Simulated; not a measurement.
# C3H7FSn, SMILES F[CH]1C[CH2][SnH2]1: vertical energies of changing the electron count

With the program through its Python package.

The cells in order, each with its output:

**Cell 1**
```python
import dft
```

**Cell 2**
```python
def energy(molecule, charge=0, unpaired=0):
    calc = molecule.calculation().basis(gaussian="def2-TZVP").functional("PBE")
    if charge:
        calc = calc.charge(charge)
    if unpaired:
        calc = calc.spin("collinear", total=unpaired)
    report = calc.run().report
    if report["published_state_doubts"]:
        print("  doubts:", report["published_state_doubts"])
    return report["free_energy_ev"]
```

**Cell 3**
```python
GEOMETRY = """
F    -1.47550   -0.77970   -1.46840
C    -1.14040   -0.08200   -0.32620
C    -0.34470   -0.98610    0.57200
C     1.10240   -0.24410    0.54800
Sn    0.41230    1.32360   -0.75570
H    -2.00170    0.39580    0.19740
H    -0.19390   -2.01330    0.17630
H    -0.69240   -0.99230    1.60840
H     1.32460    0.14250    1.59540
H     1.82870   -0.86860    0.10810
H     1.04430    1.18890   -2.33830
H     0.21330    2.86020    0.11690
"""

geometry = dft.Crystal.molecule()
for line in GEOMETRY.strip().splitlines():
    symbol, *xyz = line.split()
    geometry = geometry.atom(symbol, [float(v) for v in xyz])

# delta-SCF style differences, no relaxation
parent = energy(geometry, 0, 0)
cation = energy(geometry, 1, 1)
print(f"E(N)   = {parent:.5f} eV")
print(f"E(N-1) = {cation:.5f} eV  (1 unpaired)")
print(f"vertical ionisation energy {cation - parent:.3f} eV")
```
Output:
```text
E(N)   = -11766.62913 eV
E(N-1) = -11758.18280 eV  (1 unpaired)
vertical ionisation energy 8.446 eV
```

At this unrelaxed geometry removing an electron costs 8.45 eV.

Reading the output:
- Total energies depend on the basis set; only differences at equal settings carry meaning.
- The geometry is a force-field or estimated start, not a minimum of this method, and the basis set is short of its limit. All parts are taken at fixed geometry, without zero-point energy. At an unrelaxed start these energies can be a whole eV from those at the minimum, and a small affinity can change sign.
- def2 sets replace the cores of elements past krypton by effective core potentials.
- It ran for 28 s on 1 thread of Arm Neoverse V1, on a shared host, peak memory 0.43 GiB.
